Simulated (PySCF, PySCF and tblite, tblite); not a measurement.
# C₉H₁₁F: a path driven as a shift of bonds, and NMR exchange, part 2 of 2

PySCF and tblite. Atoms count from 0. The steps go on from the part before.

## (10) Shieldings, end: B3LYP/pcSseg-1 in chloroform

The job: settings as JSON, then the geometry in Å.

```
{"job": {"kind": "nmr", "xc": "B3LYP", "basis": "pcSseg-1", "solvent": "chloroform", "pop": false}, "charge": 0, "multiplicity": 1}
C      2.385395    -0.944258     0.957238
C      1.300897    -0.225952     0.203839
C      1.439918     1.049888    -0.182165
C      0.427233     1.725304    -1.052530
C     -0.763988     1.899760    -0.166246
C     -1.494505     0.851071     0.222906
C     -1.153510    -0.525173    -0.047950
C     -2.312591    -1.479540    -0.149275
F     -3.225965    -1.048616    -1.087911
C      0.112160    -0.999468    -0.066087
H      3.242412    -0.295736     1.117140
H      2.710867    -1.821012     0.398425
H      2.017226    -1.282703     1.925204
H      2.303588     1.622042     0.126218
H      0.794275     2.678963    -1.426125
H     -1.020320     2.898250     0.157085
H     -2.409010     1.010271     0.778732
H     -1.992892    -2.479150    -0.459508
H     -2.860772    -1.541826     0.799789
H      0.168099     1.077351    -1.894914
H      0.255350    -2.071050    -0.145101
```

Output:

```text
coarse grid: 17680 points
cycle   1  E = -449.1688308561  dE =  1.406e+00  |g| = 6.223e-01  |ddm| = 4.327e+00
cycle   2  E = -449.1328216767  dE =  3.601e-02  |g| = 7.999e-01  |ddm| = 1.246e+00
cycle   3  E = -449.2495718290  dE = -1.168e-01  |g| = 9.563e-02  |ddm| = 7.290e-01
cycle   4  E = -449.2510578197  dE = -1.486e-03  |g| = 4.006e-02  |ddm| = 1.115e-01
cycle   5  E = -449.2514018243  dE = -3.440e-04  |g| = 1.331e-02  |ddm| = 4.903e-02
cycle   6  E = -449.2514395508  dE = -3.773e-05  |g| = 5.271e-03  |ddm| = 1.488e-02
cycle   7  E = -449.2514462143  dE = -6.664e-06  |g| = 7.534e-04  |ddm| = 5.160e-03
final grid: 171568 points
cycle   8  E = -449.3379376025  dE = -5.645e-05  |g| = 8.133e-03  |ddm| = 4.454e-02
cycle   9  E = -449.3379301961  dE =  7.406e-06  |g| = 1.040e-02  |ddm| = 1.667e-02
cycle  10  E = -449.3379529186  dE = -2.272e-05  |g| = 1.247e-03  |ddm| = 9.548e-03
cycle  11  E = -449.3379531977  dE = -2.791e-07  |g| = 2.898e-04  |ddm| = 1.190e-03
cycle  12  E = -449.3379532127  dE = -1.504e-08  |g| = 1.657e-04  |ddm| = 4.091e-04
cycle  13  E = -449.3379532192  dE = -6.476e-09  |g| = 3.173e-05  |ddm| = 1.574e-04
cycle  14  E = -449.3379532194  dE = -2.148e-10  |g| = 7.721e-06  |ddm| = 3.937e-05
converged SCF energy = -449.3379532194

GIAO shielding tensors (ppm)
atom      isotropic    diamagn.    paramagn.     s11        s22        s33       span
  0 C      157.739     244.844     -87.106    136.526    151.796    184.895     48.369
  1 C       40.700     260.738    -220.039    -65.933     33.997    154.036    219.969
  2 C       58.412     255.977    -197.566    -12.133     43.944    143.424    155.557
  3 C      149.068     251.093    -102.025    128.547    157.523    161.134     32.587
  4 C       53.483     257.159    -203.676    -30.541     31.761    159.229    189.770
  5 C       49.480     253.427    -203.947    -58.395     57.581    149.252    207.647
  6 C       33.105     260.800    -227.695    -70.510     19.130    150.694    221.203
  7 C       87.411     239.471    -152.060     55.391     75.309    131.531     76.140
  8 F      403.986     471.868     -67.883    361.632    388.279    462.046    100.413
  9 C       43.630     254.617    -210.987    -60.815     48.198    143.507    204.322
 10 H       29.942      29.168       0.774     25.311     29.233     35.281      9.970
 11 H       29.580      28.212       1.368     25.839     27.895     35.005      9.166
 12 H       29.766      29.210       0.556     25.326     28.483     35.488     10.162
 13 H       26.415      33.674      -7.259     21.677     28.056     29.511      7.834
 14 H       28.771      30.493      -1.722     23.656     27.399     35.257     11.601
 15 H       25.998      31.332      -5.334     21.708     26.898     29.387      7.679
 16 H       25.215      31.466      -6.251     22.321     25.149     28.174      5.853
 17 H       26.507      28.879      -2.372     22.148     27.613     29.761      7.613
 18 H       25.913      27.661      -1.749     22.442     26.526     28.770      6.328
 19 H       30.538      32.146      -1.607     26.453     26.896     38.265     11.812
 20 H       24.877      34.731      -9.854     22.032     23.377     29.221      7.189
```

Wall time 44 s (1 thread of Arm Neoverse V1, shared host); peak memory 1.2 GiB.

Key values: HOMO -6.36 eV, LUMO -1.05 eV; dipole 2.47 D.

## (11) Kinetics and line shapes

The job: settings as JSON, then the geometry in Å.

```
{"job": {"smiles": "CC1=CC=CC=C(CF)C1", "charge": 0, "mult": 1, "motion": "shift", "what": "shift on cycloheptatriene", "atoms": [19, 9, 3], "drives": [{"terms": [["d", [19, 9], 1], ["d", [19, 3], -1]], "neg": true, "n": 14}], "study": "path", "level": {"kind": "nmr", "xc": "B3LYP", "basis": "pcSseg-1", "solvent": "chloroform"}, "fields": [90, 360, 900], "first": 0, "seed": 639, "kind": "path"}, "charge": 0, "multiplicity": 1}
C      1.988711    -1.130701     0.903833
C      1.217076    -0.151198     0.080928
C      1.409778     1.175053     0.144338
C      0.591356     2.161203    -0.501232
C     -0.742363     2.060464    -0.692313
C     -1.547804     0.948143    -0.278792
C     -1.129260    -0.325341    -0.261999
C     -1.928609    -1.447464     0.327118
F     -3.034429    -1.008495     1.010159
C      0.190497    -0.704603    -0.865613
H      2.696149    -0.626069     1.556648
H      2.533175    -1.824791     0.262710
H      1.308368    -1.718053     1.521647
H      2.228816     1.559685     0.738959
H      1.071671     3.105933    -0.723874
H     -1.278153     2.925997    -1.060405
H     -2.546563     1.179177     0.066800
H     -2.293028    -2.128004    -0.454994
H     -1.323488    -2.019111     1.043391
H      0.293401    -0.230244    -1.845147
H      0.285778    -1.784640    -0.972632
```

Output:

```text
stationary points (kcal/mol above the start)
  n  kind          group   xTB      DFT    lowest mode
  0  minimum      C1       0.00     0.00      54.1
  1  saddle       C1      31.90    40.71   -1419.6
  2  minimum      C1       2.80     3.49      38.1

GFN2-xTB energies: T/K, barrier G, reaction G (kcal/mol), k forward, k back (1/s)
 150.00    28.79     2.65    3.6e-30   2.62e-26
 200.00    28.83     2.63   1.32e-19   9.77e-17
 250.00    28.88     2.60   2.94e-13   5.46e-11
 298.15    28.95     2.57   3.73e-09   2.84e-07
 350.00    29.04     2.53   5.41e-06   0.000206
 400.00    29.12     2.50    0.00102     0.0236
 500.00    29.32     2.43       1.59       18.4

B3LYP/pcSseg-1 + D3(BJ), IEF-PCM chloroform energies: T/K, barrier G, reaction G (kcal/mol), k forward, k back (1/s)
 150.00    37.59     3.35   5.29e-43      4e-38
 200.00    37.63     3.32   3.14e-29   1.34e-25
 250.00    37.69     3.29   5.87e-21   4.44e-18
 298.15    37.76     3.26   1.31e-15   3.22e-13
 350.00    37.84     3.23   1.71e-11   1.78e-09
 400.00    37.93     3.20   1.57e-08   8.76e-07
 500.00    38.13     3.13   0.000225    0.00525
```

Barriers by level (kcal/mol; entropies in cal/(mol K)). Zero-point and thermal terms come from xTB in every row. ΔG‡ leaves symmetry out; the rate counts one path; effective ΔG‡, where given, is the barrier that would give that rate by Eyring's equation alone:

| level | ΔE‡ | with zero-point | ΔH‡ | ΔS‡ | ΔG‡ (298 K) | ΔE of reaction | k at 298 K (1/s) | effective ΔG‡ |
| --- | --- | --- | --- | --- | --- | --- | --- | --- |
| GFN2-xTB | 31.90 | 28.76 | 28.48 | -1.6 | 28.95 | 2.80 | 3.7e-09 | 28.95 |
| B3LYP/pcSseg-1 + D3(BJ), IEF-PCM chloroform | 40.71 | 37.57 | 37.28 | -1.6 | 37.76 | 3.49 | 1.3e-15 | 37.76 |

Sites that the driver pairs across this motion, and where their lines would merge (no couplings; faster rotations or exchange between molecules can average them sooner):

| nucleus | sites: shielding (ppm) | proton frequency (MHz) | spread (Hz) | coalescence (K) | lines at 298 K |
| --- | --- | --- | --- | --- | --- |
| ¹³C | C3: 45.7; C3 (end): 149.1 | 900 | 23401 | not given | – |
| ¹³C | C9: 144.9; C9 (end): 43.6 | 900 | 22912 | not given | – |
| ¹⁹F | F8: 421.1; F8 (end): 404.0 | 900 | 14509 | not given | – |
| ¹H | H20: 29.34; H20 (end): 24.88 | 900 | 4013 | not given | – |
| ¹H | H14: 24.95; H14 (end): 28.77 | 900 | 3439 | not given | – |
| ¹³C | C6: 44.9; C6 (end): 33.1 | 900 | 2665 | not given | – |
| ¹³C | C5: 59.1; C5 (end): 49.5 | 900 | 2169 | not given | – |
| ¹³C | C4: 46.8; C4 (end): 53.5 | 900 | 1521 | not given | – |

A dash: the driver gave no coalescence for this row (it judged the minor form too scarce).

Rows that set an atom against itself at the end compare its shielding in the two forms.

## (12) Results

What follows sums up all 2 parts.

```
                                             quantity                               value
barrier (B3LYP/pcSseg-1 + D3(BJ), IEF-PCM chloroform)  ΔE‡ 40.7, ΔG‡(298 K) 37.8 kcal/mol
                                   barrier (GFN2-xTB)                   ΔE‡ 31.9 kcal/mol
                                        rate at 298 K                         1.3e-15 s⁻¹
                                      end of the path         3.5 kcal/mol from the start
              stages that failed or stayed incomplete                                   1
```

DFT puts the top 40.7 kcal/mol above the start (xTB: 31.9); the rate from the DFT barrier is 1.3e-15 s⁻¹ at 298 K. An error of 1.4 kcal/mol changes that rate tenfold. The moving atom is hydrogen and the barrier is narrow, so tunnelling, which is left out, should speed the exchange.
